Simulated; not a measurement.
# CsK2Pt: one candidate structure, part 3 of 3

Aim: relax CsK2Pt from this start, CaFeO2 type (P4/mmm, No. 123), and see where it ends.

DFT PBE, scalar-relativistic, plane waves, PAW.

## 4. Relaxing again on a mesh for the new cell

input.yaml reads:

```yaml
crystal:
  lattice:
    - [6.0978389385, 0.0, 0.0]
    - [0.0, 6.0978389385, 0.0]
    - [0.0, 0.0, 7.4887959807]
  atoms:
    - { symbol: K, position: [0.5, 0.0, 0.0] }
    - { symbol: K, position: [0.0, 0.5, 0.0] }
    - { symbol: Cs, position: [0.5, 0.5, 0.5] }
    - { symbol: Pt, position: [0.0, 0.0, 0.0] }
basis:
  ecutwfc: 420
kpoints:
  mp_grid: { grid: [8, 8, 6] }
hamiltonian:
  xc: pbe
scf:
  occupations: { method: gaussian, width: 0.1 }
output:
  forces: true
  stress: true
  eigenvalues: true
relax:
  adjacent_minimum: "off"
  f_tol: 0.01
  max_steps: 80
  cell: { stress_tol: 0.05 }
```

Launch:

```bash
> dft run input.yaml --threads 1 --pin off --max-ram 2560MiB --backend cpu --events-out ev --progress --plain --runs-dir out
```

Log, cut to the lines that bear on the results:

```text
Warning: RAYON_NUM_THREADS=1 ignored (pool sized by the plan → 1); use --threads N
[...]
Pseudopotentials: kind: paw
Pseudopotential: K, paw, valence charge 9, recommended cutoff 420 eV (normal), K.paw
Pseudopotential: Cs, paw, valence charge 9, recommended cutoff 420 eV (normal), Cs.paw
Pseudopotential: Pt, paw, valence charge 18, recommended cutoff 420 eV (normal), Pt.paw
Functional definition: PBE
[...]
Crystal: 4 atoms, lattice volume = 278.461 Å³
[...]
--- Relaxed structure (1 steps of the walk, 1 accepted, 1 SCFs on fresh bases) ---
  F+E_penalty+E_count = -21268.19492932 eV   max|allowed force component| = 1.346e-29 eV/Å   (the final SCF, on the basis selected at the relaxed cell)
  cell:  # Å, volume = 278.4607 Å³
    - [6.0978389385, 0.0, 0.0]
    - [0.0, 6.0978389385, 0.0]
    - [0.0, 0.0, 7.4887959807]
  atoms:
    - { symbol: K, position: [0.5, 0.0, 0.0] }
    - { symbol: K, position: [0.0, 0.5, 0.0] }
    - { symbol: Cs, position: [0.5, 0.5, 0.5] }
    - { symbol: Pt, position: [0.0, 0.0, 0.0] }
```

Wall time 68 s (1 thread of Arm Neoverse V1, shared host); peak memory 0.7 GiB.

Relaxation path:

| step | E - E(step 1) (eV/cell) | largest force component (eV/Å) | pressure (GPa) | volume (Å³) |
| --- | --- | --- | --- | --- |
| 1 | 0.0000 | 0.0000 | 0.00 | 278.46 |
| 2 | 0.0000 | 0.0000 | 0.00 | 278.46 |

Step 1 is the start. Step 2 repeats the geometry before it on a plane-wave basis chosen anew for that cell, so its energy need not be comparable with the rows above.

|  | before | after | change |
| --- | --- | --- | --- |
| a (Å) | 6.098 | 6.098 | 0.0 % |
| b (Å) | 6.098 | 6.098 | 0.0 % |
| c (Å) | 7.489 | 7.489 | 0.0 % |
| volume (Å³/atom) | 69.62 | 69.62 | 0.0 % |
| shortest distance (Å) | 3.049 | 3.049 | 0.0 % |
| space group (0.01 Å) | P4/mmm | P4/mmm | same |

Forces and stress were held to the start's 16 operations: a distortion of lower symmetry was not tested.

## 5. Results

The summary covers parts 1 to 3. Changes of volume or cell count from the first structure of part 1.

Formation energies count from the elements, computed with the same settings in runs not shown here.

```
                          quantity                                                                      value
                              cell  a = 6.098 Å, b = 6.098 Å, c = 7.489 Å, α = 90.00°, β = 90.00°, γ = 90.00°
                       space group                                                           P4/mmm (No. 123)
                            volume                                                              69.62 Å³/atom
                   gap on the mesh                                                               none (metal)
formation energy from the elements                                                             +0.291 eV/atom
```

**Reading.** The space group stayed P4/mmm, and from the first guess the volume went from 41.38 to 69.62 Å³/atom. The formation energy of +0.29 eV/atom is positive, so the elements lie lower than this structure; another structure of the compound can lie lower. The runs treat Pt without spin-orbit coupling.
